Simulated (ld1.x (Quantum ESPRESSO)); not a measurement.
**Pseudopotential generation for Sb: TM, PBEsol**

Aim: build the potential from the settings below, then test how well it stands in for the atom: other configurations, scattering, ghost states and the plane-wave cutoff that it needs.

Method: ld1.x (Quantum ESPRESSO) 7.5, PBEsol, scalar-relativistic.

### 1 The atom and the settings

Typed settings, in words:

| Item | Value |
| --- | --- |
| element | antimony (Sb, Z = 51) |
| type | norm-conserving Troullier–Martins (Kleinman–Bylander form) |
| frozen core | [Kr] |
| valence charge | 15 |
| reference configuration | 4d10 5s2 5p3 |
| partial waves | 5s (bound): rc 2.05 bohr; 5p (bound): rc 2.25 bohr; 4d (bound): rc 1.15 bohr |
| local potential | the d channel |
| core correction | not asked for |

### 2 The generation run

File Sb.in:

```
 &input
   title='Sb', zed=51., rel=1, dft='PBESOL', iswitch=3,
   config='[Kr] 4d10 5s2 5p3',
   nld=3, rlderiv=2.45, eminld=-4.0, emaxld=5.0, deld=0.02
 /
 &inputp
   pseudotype=2, tm=.true., lloc=2,
   nlcc=.false.,
   file_pseudopw='Sb.UPF', file_wfcaegen='ae.wfc', file_wfcncgen='nc.wfc', file_beta='beta', file_chi='chi'
 /
3
5S  1  0   2.00   0.00  2.05  2.05  0.0
5P  2  1   3.00   0.00  2.25  2.25  0.0
4D  3  2  10.00   0.00  1.15  1.15  0.0
 &test
   configts(1)='4d10 5s2 5p3'
 /
```

Command:

```bash
$ ld1.x < Sb.in > Sb.out
```

Output in Sb.out (without the banner and most projector matrices):

```text
     Program LD1 v.7.5
     --------------------------- All-electron run ----------------------------

     Sb
     scalar relativistic calculation

     atomic number is 51.00
     dft =PBESOL   lsd =0 sic =0 latt =0  beta=0.20 tr2=1.0E-14
     Exchange-correlation= PBESOL
                           (   1   4  10   8   0   0   0)
     mesh =1243 r(mesh) =  98.80758 a.u. xmin = -7.00 dx = 0.01250
     1 Ry =  13.60569312 eV, c = 137.03599908

     n l     nl                  e(Ry)          e(Ha)          e(eV)
     1 0     1S 1( 2.00)     -2226.2852     -1113.1426    -30290.1528
     2 0     2S 1( 2.00)      -338.7937      -169.3969     -4609.5235
     2 1     2P 1( 6.00)      -304.2004      -152.1002     -4138.8569
     3 0     3S 1( 2.00)       -66.4028       -33.2014      -903.4562
     3 1     3P 1( 6.00)       -55.1282       -27.5641      -750.0568
     4 0     4S 1( 2.00)       -10.9233        -5.4616      -148.6187
     4 1     4P 1( 6.00)        -7.4696        -3.7348      -101.6291
     3 2     3D 1(10.00)       -37.9122       -18.9561      -515.8217
     4 2     4D 1(10.00)        -2.4585        -1.2293       -33.4500
     5 0     5S 1( 2.00)        -0.9464        -0.4732       -12.8759
     5 1     5P 1( 3.00)        -0.3560        -0.1780        -4.8441

     final scf error:  4.5E-16 reached in  26 iterations

     Etot =  -12957.259597 Ry,   -6478.629799 Ha, -176292.497798 eV

     Ekin =   13551.099363 Ry,    6775.549682 Ha,  184372.099418 eV
     Encl =  -31344.154920 Ry,  -15672.077460 Ha, -426458.953045 eV
     Eh   =    5170.305457 Ry,    2585.152728 Ha,   70345.589396 eV
     Exc  =    -334.509497 Ry,    -167.254749 Ha,   -4551.233567 eV

     normalization and overlap integrals

     s(1S/1S) =  1.000000  <r> =   0.0284  <r2> =    0.0011  r(max) =   0.0184
     s(2S/2S) =  1.000000  <r> =   0.1227  <r2> =    0.0177  r(max) =   0.1034
     s(2P/2P) =  1.000000  <r> =   0.1071  <r2> =    0.0140  r(max) =   0.0826
     s(3S/3S) =  1.000000  <r> =   0.3308  <r2> =    0.1251  r(max) =   0.2991
     s(3P/3P) =  1.000000  <r> =   0.3289  <r2> =    0.1255  r(max) =   0.2918
     s(4S/4S) =  1.000000  <r> =   0.7908  <r2> =    0.7074  r(max) =   0.7266
     s(4P/4P) =  1.000000  <r> =   0.8525  <r2> =    0.8298  r(max) =   0.7639
     s(3D/3D) =  1.000000  <r> =   0.3055  <r2> =    0.1107  r(max) =   0.2449
     s(4D/4D) =  1.000000  <r> =   1.0310  <r2> =    1.2571  r(max) =   0.8442
     s(5S/5S) =  1.000000  <r> =   2.2237  <r2> =    5.6328  r(max) =   1.9025
     s(5P/5P) =  1.000000  <r> =   2.9067  <r2> =    9.8387  r(max) =   2.3530

     ------------------------ End of All-electron run ------------------------

     --------------------- Generating NC pseudopotential ---------------------

      Generating local pot.: lloc=2, matching radius rcloc =   1.1500

      Wfc   5S  rcut= 2.051  Using Troullier-Martins method

      Wfc   5P  rcut= 2.266  Using Troullier-Martins method

     ------------------- End of pseudopotential generation -------------------

     [... the all-electron block is printed once more ...]


     Computing logarithmic derivative in   2.45824
     Message from routine run_pseudo:
     Warning: convergence not achieved
     Computing logarithmic derivative in   2.45824
     Computing the partial wave expansion
     R is outside the sphere for l=    0 j= 0.00
     R is outside the sphere for l=    1 j= 0.00
       no projector for channel:   2

     ---------------------- Testing the pseudopotential ----------------------

     Sb
     scalar relativistic calculation

     atomic number is 51.00   valence charge is 15.00
     dft =PBESOL   lsd =0 sic =0 latt =0  beta=0.20 tr2=1.0E-14
     mesh =1243 r(mesh) =  98.80758 xmin = -7.00 dx = 0.01250

     n l     nl             e AE (Ry)        e PS (Ry)    De AE-PS (Ry)
     3 2     4D   1(10.00)       -2.45853       -2.45857        0.00004
     1 0     5S   1( 2.00)       -0.94636       -0.94637        0.00000
     2 1     5P   1( 3.00)       -0.35604       -0.35604        0.00000

     eps = 4.2E-11  iter =201

     Etot =  -12957.259597 Ry,   -6478.629799 Ha, -176292.497798 eV
     Etotps =  -160.813445 Ry,     -80.406722 Ha,   -2187.978378 eV

     Ekin =     115.537444 Ry,      57.768722 Ha,    1571.967004 eV
     Encl =    -400.799891 Ry,    -200.399945 Ha,   -5453.160319 eV
     Ehrt =     138.741044 Ry,      69.370522 Ha,    1887.668074 eV
     Ecxc =     -17.779856 Ry,      -8.889928 Ha,    -241.907259 eV
     Epseu=       3.487814 Ry,       1.743907 Ha,      47.454121 eV

     ---------------------- End of pseudopotential test ----------------------
```

It took 4.9 s on 1 thread of Neoverse-V2, shared host. (Generation and the later configuration tests together.)

Partial waves on a coarse radial grid (AE all-electron, PS pseudo):

| r (bohr) | 5p AE | 5p PS | 5s AE | 5s PS |
| --- | --- | --- | --- | --- |
| 0.113 | -0.0340 | 0.0022 | -0.1061 | 0.0178 |
| 0.225 | 0.1793 | 0.0089 | 0.2375 | 0.0368 |
| 0.338 | 0.0802 | 0.0203 | 0.1076 | 0.0585 |
| 0.450 | -0.1173 | 0.0364 | -0.1824 | 0.0843 |
| 0.563 | -0.2521 | 0.0578 | -0.3564 | 0.1163 |
| 0.675 | -0.2862 | 0.0846 | -0.3634 | 0.1556 |
| 0.788 | -0.2402 | 0.1175 | -0.2506 | 0.2046 |
| 0.900 | -0.1466 | 0.1561 | -0.0795 | 0.2636 |
| 1.013 | -0.0305 | 0.2011 | 0.1080 | 0.3335 |
| 1.125 | 0.0885 | 0.2511 | 0.2818 | 0.4112 |
| 1.238 | 0.2018 | 0.3059 | 0.4317 | 0.4939 |
| 1.350 | 0.3021 | 0.3628 | 0.5505 | 0.5740 |
| 1.463 | 0.3890 | 0.4202 | 0.6407 | 0.6461 |
| 1.575 | 0.4605 | 0.4744 | 0.7031 | 0.7029 |
| 1.688 | 0.5186 | 0.5237 | 0.7428 | 0.7420 |
| 1.800 | 0.5636 | 0.5650 | 0.7629 | 0.7626 |
| 1.913 | 0.5976 | 0.5978 | 0.7674 | 0.7674 |
| 2.025 | 0.6213 | 0.6213 | 0.7596 | 0.7596 |
| 2.138 | 0.6366 | 0.6366 | 0.7420 | 0.7420 |
| 2.250 | 0.6444 | 0.6444 | 0.7174 | 0.7174 |
| 2.363 | 0.6460 | 0.6460 | 0.6875 | 0.6875 |
| 2.475 | 0.6425 | 0.6425 | 0.6543 | 0.6543 |
| 2.588 | 0.6345 | 0.6345 | 0.6186 | 0.6186 |
| 2.700 | 0.6232 | 0.6232 | 0.5820 | 0.5820 |
| 2.813 | 0.6090 | 0.6090 | 0.5449 | 0.5449 |
| 2.925 | 0.5927 | 0.5927 | 0.5084 | 0.5084 |

### 3 Transferability test

File Sb.test.in:

```
 &input
   title='Sb', zed=51., rel=1, dft='PBESOL', iswitch=2,
   config='[Kr] 4d10 5s2 5p3'
 /
 &test
   file_pseudo='Sb.UPF', nconf=8,
   configts(1)='4d10 5s2 5p3',
   configts(2)='4d10 5s2 5p2',
   configts(3)='4d10 5s2 5p1',
   configts(4)='4d10 5s2 5p0',
   configts(5)='4d10 5s0 5p5',
   configts(6)='4d10 5s1 5p3',
   configts(7)='4d10 5s2 5p2.5',
   configts(8)='4d9 5s2 5p4'
 /
```

Command:

```bash
$ ld1.x < Sb.test.in > Sb.test.out
```

Sb.test.out, the pseudopotential blocks, each with the warnings that came before it:

```text
     Warning: convergence not achieved
     ---------------------- Testing the pseudopotential ----------------------

     Sb
     scalar relativistic calculation

     atomic number is 51.00   valence charge is 15.00
     dft =PBESOL   lsd =0 sic =0 latt =0  beta=0.20 tr2=1.0E-14
     mesh =1243 r(mesh) =  98.80758 xmin = -7.00 dx = 0.01250

     n l     nl             e AE (Ry)        e PS (Ry)    De AE-PS (Ry)
     3 2     4D   1(10.00)       -2.45853       -2.45857        0.00004
     1 0     5S   1( 2.00)       -0.94636       -0.94637        0.00000
     2 1     5P   1( 3.00)       -0.35604       -0.35604        0.00000

     eps = 1.1E-10  iter =201

     Etot =  -12957.259598 Ry,   -6478.629799 Ha, -176292.497799 eV
     Etotps =  -160.813445 Ry,     -80.406722 Ha,   -2187.978378 eV

     Ekin =     115.537444 Ry,      57.768722 Ha,    1571.967004 eV
     Encl =    -400.799891 Ry,    -200.399945 Ha,   -5453.160319 eV
     Ehrt =     138.741044 Ry,      69.370522 Ha,    1887.668074 eV
     Ecxc =     -17.779856 Ry,      -8.889928 Ha,    -241.907259 eV
     Epseu=       3.487814 Ry,       1.743907 Ha,      47.454121 eV

     ---------------------- End of pseudopotential test ----------------------

     Warning: convergence not achieved
     ---------------------- Testing the pseudopotential ----------------------

     Sb
     [...]
     n l     nl             e AE (Ry)        e PS (Ry)    De AE-PS (Ry)
     3 2     4D   1(10.00)       -3.08460       -3.08075       -0.00384
     1 0     5S   1( 2.00)       -1.52208       -1.52173       -0.00034
     2 1     5P   1( 2.00)       -0.88420       -0.88411       -0.00009

     eps = 8.5E-12  iter =201

     Etot =  -12956.646314 Ry,   -6478.323157 Ha, -176284.153656 eV
     Etotps =  -160.200052 Ry,     -80.100026 Ha,   -2179.632741 eV
     dEtot_ae =       0.613283 Ry
     dEtot_ps =       0.613393 Ry,   Delta E=      -0.000110 Ry

     [...]
     ---------------------- End of pseudopotential test ----------------------

     Warning: convergence not achieved
     ---------------------- Testing the pseudopotential ----------------------

     Sb
     [...]
     n l     nl             e AE (Ry)        e PS (Ry)    De AE-PS (Ry)
     3 2     4D   1(10.00)       -3.80979       -3.79919       -0.01060  !
     1 0     5S   1( 2.00)       -2.16863       -2.16773       -0.00090
     2 1     5P   1( 1.00)       -1.47929       -1.47903       -0.00027

     eps = 1.3E-11  iter =201

     Etot =  -12955.469481 Ry,   -6477.734741 Ha, -176268.142026 eV
     Etotps =  -159.023093 Ry,     -79.511546 Ha,   -2163.619402 eV
     dEtot_ae =       1.790116 Ry
     dEtot_ps =       1.790352 Ry,   Delta E=      -0.000235 Ry

     [...]
     ---------------------- End of pseudopotential test ----------------------

     Warning: convergence not achieved
     ---------------------- Testing the pseudopotential ----------------------

     Sb
     [...]
     n l     nl             e AE (Ry)        e PS (Ry)    De AE-PS (Ry)
     3 2     4D   1(10.00)       -4.61309       -4.59255       -0.02054  !
     1 0     5S   1( 2.00)       -2.86490       -2.86301       -0.00189
     2 1     5P   1( 0.00)       -2.12153       -2.12073       -0.00079

     eps = 5.7E-12  iter =201

     Etot =  -12953.672829 Ry,   -6476.836415 Ha, -176243.697332 eV
     Etotps =  -157.226445 Ry,     -78.613222 Ha,   -2139.174756 eV
     dEtot_ae =       3.586768 Ry
     dEtot_ps =       3.587000 Ry,   Delta E=      -0.000232 Ry

     [...]
     ---------------------- End of pseudopotential test ----------------------

     ---------------------- Testing the pseudopotential ----------------------

     Sb
     [...]
     n l     nl             e AE (Ry)        e PS (Ry)    De AE-PS (Ry)
     3 2     4D   1(10.00)       -2.65868       -2.66275        0.00407
     1 0     5S   1( 0.00)       -1.05926       -1.05942        0.00016
     2 1     5P   1( 5.00)       -0.43801       -0.43769       -0.00033

     eps = 6.3E-15  iter = 15

     Etot =  -12956.047337 Ry,   -6478.023669 Ha, -176276.004155 eV
     Etotps =  -159.600679 Ry,     -79.800339 Ha,   -2171.477858 eV
     dEtot_ae =       1.212260 Ry
     dEtot_ps =       1.212766 Ry,   Delta E=      -0.000505 Ry

     [...]
     ---------------------- End of pseudopotential test ----------------------

     Warning: convergence not achieved
     ---------------------- Testing the pseudopotential ----------------------

     Sb
     [...]
     n l     nl             e AE (Ry)        e PS (Ry)    De AE-PS (Ry)
     3 2     4D   1(10.00)       -3.18822       -3.18619       -0.00203
     1 0     5S   1( 1.00)       -1.58275       -1.58234       -0.00041
     2 1     5P   1( 3.00)       -0.93236       -0.93198       -0.00039

     eps = 1.8E-11  iter =201

     Etot =  -12956.002182 Ry,   -6478.001091 Ha, -176275.389786 eV
     Etotps =  -159.556023 Ry,     -79.778012 Ha,   -2170.870289 eV
     dEtot_ae =       1.257416 Ry
     dEtot_ps =       1.257421 Ry,   Delta E=      -0.000006 Ry

     [...]
     ---------------------- End of pseudopotential test ----------------------

     Warning: convergence not achieved
     ---------------------- Testing the pseudopotential ----------------------

     Sb
     [...]
     n l     nl             e AE (Ry)        e PS (Ry)    De AE-PS (Ry)
     3 2     4D   1(10.00)       -2.75725       -2.75570       -0.00156
     1 0     5S   1( 2.00)       -1.22354       -1.22340       -0.00015
     2 1     5P   1( 2.50)       -0.61010       -0.61006       -0.00004

     eps = 1.9E-11  iter =201

     Etot =  -12957.019049 Ry,   -6478.509524 Ha, -176289.224965 eV
     Etotps =  -160.572846 Ry,     -80.286423 Ha,   -2184.704861 eV
     dEtot_ae =       0.240549 Ry
     dEtot_ps =       0.240599 Ry,   Delta E=      -0.000050 Ry

     [...]
     ---------------------- End of pseudopotential test ----------------------

     Warning: convergence not achieved
     ---------------------- Testing the pseudopotential ----------------------

     Sb
     [...]
     n l     nl             e AE (Ry)        e PS (Ry)    De AE-PS (Ry)
     3 2     4D   1( 9.00)       -2.89720       -2.93312        0.03592  !
     1 0     5S   1( 2.00)       -1.08381       -1.08385        0.00004
     2 1     5P   1( 4.00)       -0.43450       -0.43146       -0.00303

     eps = 9.1E-11  iter =201

     Etot =  -12954.977751 Ry,   -6477.488876 Ha, -176261.451700 eV
     Etotps =  -158.512431 Ry,     -79.256215 Ha,   -2156.671492 eV
     dEtot_ae =       2.281846 Ry
     dEtot_ps =       2.301014 Ry,   Delta E=      -0.019167 Ry

     [...]
     ---------------------- End of pseudopotential test ----------------------
```

The tests as a table, with energies relative to 4d10 5s2 5p3. A star marks tests that logged a warning. The frozen-core shift comes from a second all-electron run, not shown, with the core orbitals held at their reference shape; it is that run's ΔE less the relaxed one.

```csv
valence configuration,charge,ΔE all-electron (eV),error AE − PS (meV),frozen-core shift (meV)
4d10 5s2 5p2 *,+1,8.344,-1.5,+1.6
4d10 5s2 5p1 *,+2,24.356,-3.2,+5.5
4d10 5s2 5p0 *,+3,48.800,-3.2,+14
4d10 5s0 5p5,0,16.494,-6.9,+2.2
4d10 5s1 5p3 *,+1,17.108,-0.1,+2.6
4d10 5s2 5p2.5 *,+0.5,3.273,-0.7,+0.6
4d9 5s2 5p4 *,0,31.046,-261,+135
```

### 4 Does it scatter like the atom?

Taken from the files of the generation run. The phase is arctan(r·u′/u) with u = r·R, unwrapped, with energies in Ry. A pole is an energy at which the radial function vanishes at the test radius. The pseudo phase is shifted by a multiple of π to meet the all-electron one at the reference energy. Levels narrower than the energy grid can be missing from the poles. The last column is the largest difference on the grid between −1 and +1 Ry.

```tsv
channel	radius (bohr)	reference (Ry)	poles AE	poles PS	window around the reference with phases within 0.05 rad (Ry)	largest difference near zero (rad)
s	2.46	-0.95	0.64	0.58	below 2.2	0.010
p	2.46	-0.36	2.05	1.96	below 3.9	0.004
d	2.46	-2.46	-2.38, 4.54	-2.38, 4.53	the whole range	0.001
```

Phases (rad) along the scan:

| E (Ry) | s AE | s PS | p AE | p PS |
| --- | --- | --- | --- | --- |
| -4.00 | 1.310 | 1.308 | 1.337 | 1.337 |
| -3.52 | 1.278 | 1.276 | 1.316 | 1.315 |
| -3.04 | 1.230 | 1.229 | 1.288 | 1.287 |
| -2.56 | 1.154 | 1.151 | 1.249 | 1.248 |
| -2.08 | 1.003 | 1.000 | 1.191 | 1.190 |
| -1.60 | 0.603 | 0.598 | 1.095 | 1.093 |
| -1.12 | -0.490 | -0.491 | 0.904 | 0.902 |
| -0.64 | -1.186 | -1.187 | 0.417 | 0.416 |
| -0.16 | -1.415 | -1.419 | -0.567 | -0.568 |
| 0.32 | -1.523 | -1.529 | -1.140 | -1.142 |
| 0.80 | -1.590 | -1.601 | -1.360 | -1.364 |
| 1.28 | -1.641 | -1.658 | -1.471 | -1.476 |
| 1.76 | -1.686 | -1.715 | -1.539 | -1.547 |
| 2.24 | -1.731 | -1.787 | -1.589 | -1.600 |
| 2.72 | -1.784 | -1.905 | -1.631 | -1.646 |
| 3.20 | -1.853 | -2.210 | -1.670 | -1.693 |
| 3.68 | -1.960 | -3.460 | -1.710 | -1.747 |
| 4.16 | -2.158 | -4.339 | -1.757 | -1.823 |
| 4.64 | -2.610 | -4.558 | -1.819 | -1.951 |

### 5 Plane-wave convergence, by spherical Bessel functions

This step uses the generator's waves and projectors in a separate script. Basis: spherical Bessel functions vanishing at 20 bohr, q² up to the cutoff; potential fixed at the reference.

All-electron valence levels (Ry): 5s -0.9464, 5p -0.3560, 4d -2.4585. The lowest levels of each channel (Ry) by cutoff; the last column sums, over occupied levels, occupation times the distance from the level at 400 Ry. A positive value at high cutoff is not a bound level.

| cutoff (Ry) | s #1 | s #2 | p #1 | p #2 | d #1 | f #1 | Σ f·Δε (mRy) |
| --- | --- | --- | --- | --- | --- | --- | --- |
| 8 | -2.0134 | -0.9097 | -0.3508 | 0.0258 | -0.0798 | 0.1100 | 23876.6 |
| 21 | -11.8011 | -0.9419 | -0.4265 | -0.3446 | -1.0197 | 0.1100 | 14431.9 |
| 45 | -15.5324 | -0.9462 | -4.9755 | -0.3560 | -2.1439 | 0.1100 | 3147.5 |
| 70 | -15.7936 | -0.9464 | -5.5746 | -0.3560 | -2.4259 | 0.1100 | 326.8 |
| 110 | -15.8017 | -0.9464 | -5.6390 | -0.3560 | -2.4582 | 0.1100 | 3.9 |
| 120 | -15.8022 | -0.9464 | -5.6391 | -0.3560 | -2.4584 | 0.1100 | 1.9 |
| 180 | -15.8039 | -0.9464 | -5.6399 | -0.3560 | -2.4585 | 0.1100 | 0.5 |
| 230 | -15.8040 | -0.9464 | -5.6400 | -0.3560 | -2.4586 | 0.1100 | 0.0 |
| 400 | -15.8040 | -0.9464 | -5.6400 | -0.3560 | -2.4586 | 0.1100 | 0.0 |

The sum stays within 10 mRy from 110 Ry and within 1 mRy from 180 Ry. The sum leaves out empty levels, which can need more. Ghost test: ghost states, bound below the all-electron valence or empty levels of the same l: s at -215.0 eV, p at -76.7 eV.

### 6 Outcome

```
                                                quantity                                                      value
               cutoffs for 10 and 1 mRy, occupied levels                                          110 Ry and 180 Ry
                                            bound ghosts                            s at -215.02 eV, p at -76.74 eV
                            largest test error (AE − PS)  -261 meV, for 4d9 5s2 5p4 (one of 7 tests with a warning)
largest phase difference near zero energy, channels read                                                  0.010 rad
```

A bound ghost (s, p) makes it unfit for use: electrons can fall into a state that the atom doesn't have. By total energies transferability is poor: the largest error is 261 meV on 31.0 eV, for 4d9 5s2 5p4. By its cutoff, 110 Ry for the looser tolerance, it is hard. The slowest occupied level is 4d: taken alone it needs 110 Ry to come within 1 mRy, against 30 Ry for 5s. Near zero energy the phases of the channels with partial waves agree within 0.010 rad. These are tests on the free atom; a crystal test is still owed.
